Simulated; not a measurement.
This script makes vertical energies of changing the electron count of CH₈Al₂Ge, SMILES [AlH2][CH2][AlH][GeH3] with the DFT code, driven from Python.

`ch8al2ge.xyz`
```text
12

Al   -1.74280    1.30510   -0.00410
C    -1.06640    0.00840    1.26330
Al    0.84410   -0.24390    0.88750
Ge    1.67720   -0.98330   -1.30740
H    -1.68530    1.07400   -1.60420
H    -2.44310    2.71810    0.52660
H    -1.56670   -0.95130    1.13450
H    -1.16480    0.38950    2.29690
H     1.95570    0.06790    2.08610
H     2.53650    0.07660   -1.90640
H     0.34740   -1.18780   -2.18470
H     2.38530   -2.32860   -1.15400
```

`ip_ch8al2ge.py`:
```python
# -*- coding: utf-8 -*-
"""Vertical ionisation energy and electron affinity of CH8Al2Ge."""

import dft as az

BASIS = "def2-SVPD"
FUNCTIONAL = "R2SCAN0"


def energy_of(molecule, charge=0, unpaired=0):
    calc = molecule.calculation().basis(gaussian=BASIS).functional(FUNCTIONAL)
    if charge:
        calc = calc.charge(charge)
    if unpaired:
        calc = calc.spin("collinear", total=unpaired)
    return calc.run().report["free_energy_ev"]


def main():
    molecule = az.Crystal.molecule_from_extxyz("ch8al2ge.xyz")

    # delta-SCF style differences, no relaxation
    parent = energy_of(molecule, 0, 0)
    cation = energy_of(molecule, 1, 1)
    print(f"E(N)   = {parent:.5f} eV")
    print(f"E(N-1) = {cation:.5f} eV  (1 unpaired)")
    print(f"vertical ionisation energy {cation - parent:.3f} eV")
    anion = energy_of(molecule, -1, 1)
    print(f"E(N+1) = {anion:.5f} eV  (1 unpaired)")
    print(f"vertical electron affinity {parent - anion:.3f} eV" + ("" if anion < parent else " (unbound in this basis)"))
    print(f"fundamental gap IP - EA = {cation + anion - 2 * parent:.3f} eV")


if __name__ == "__main__":
    main()
```

What does it cost to change the electron count at this fixed geometry?

At this unrelaxed geometry removing an electron costs 9.13 eV and adding one releases 0.92 eV.

The run itself:

```console
$ python ip_ch8al2ge.py
E(N)   = -70863.67351 eV
E(N-1) = -70854.54574 eV  (1 unpaired)
vertical ionisation energy 9.128 eV
E(N+1) = -70864.59263 eV  (1 unpaired)
vertical electron affinity 0.919 eV
fundamental gap IP - EA = 8.209 eV
```

Reading the output:
- The settings weren't tested for convergence.
- The geometry is a force-field or estimated start, not a minimum of this method, and the basis set is short of its limit. All parts are taken at fixed geometry, without zero-point energy. At an unrelaxed start these energies can be a whole eV from those at the minimum, and a small affinity can change sign.
- Wall time of the script: 88 s on 1 thread of Intel(R) Xeon(R) 6975P-C (Granite Rapids), on a shared host, peak memory 1.1 GiB.

(A comment or docstring line of the script was reworded after the run, the code is as it ran; lines on the test bed's own set-up are left out of the output.)
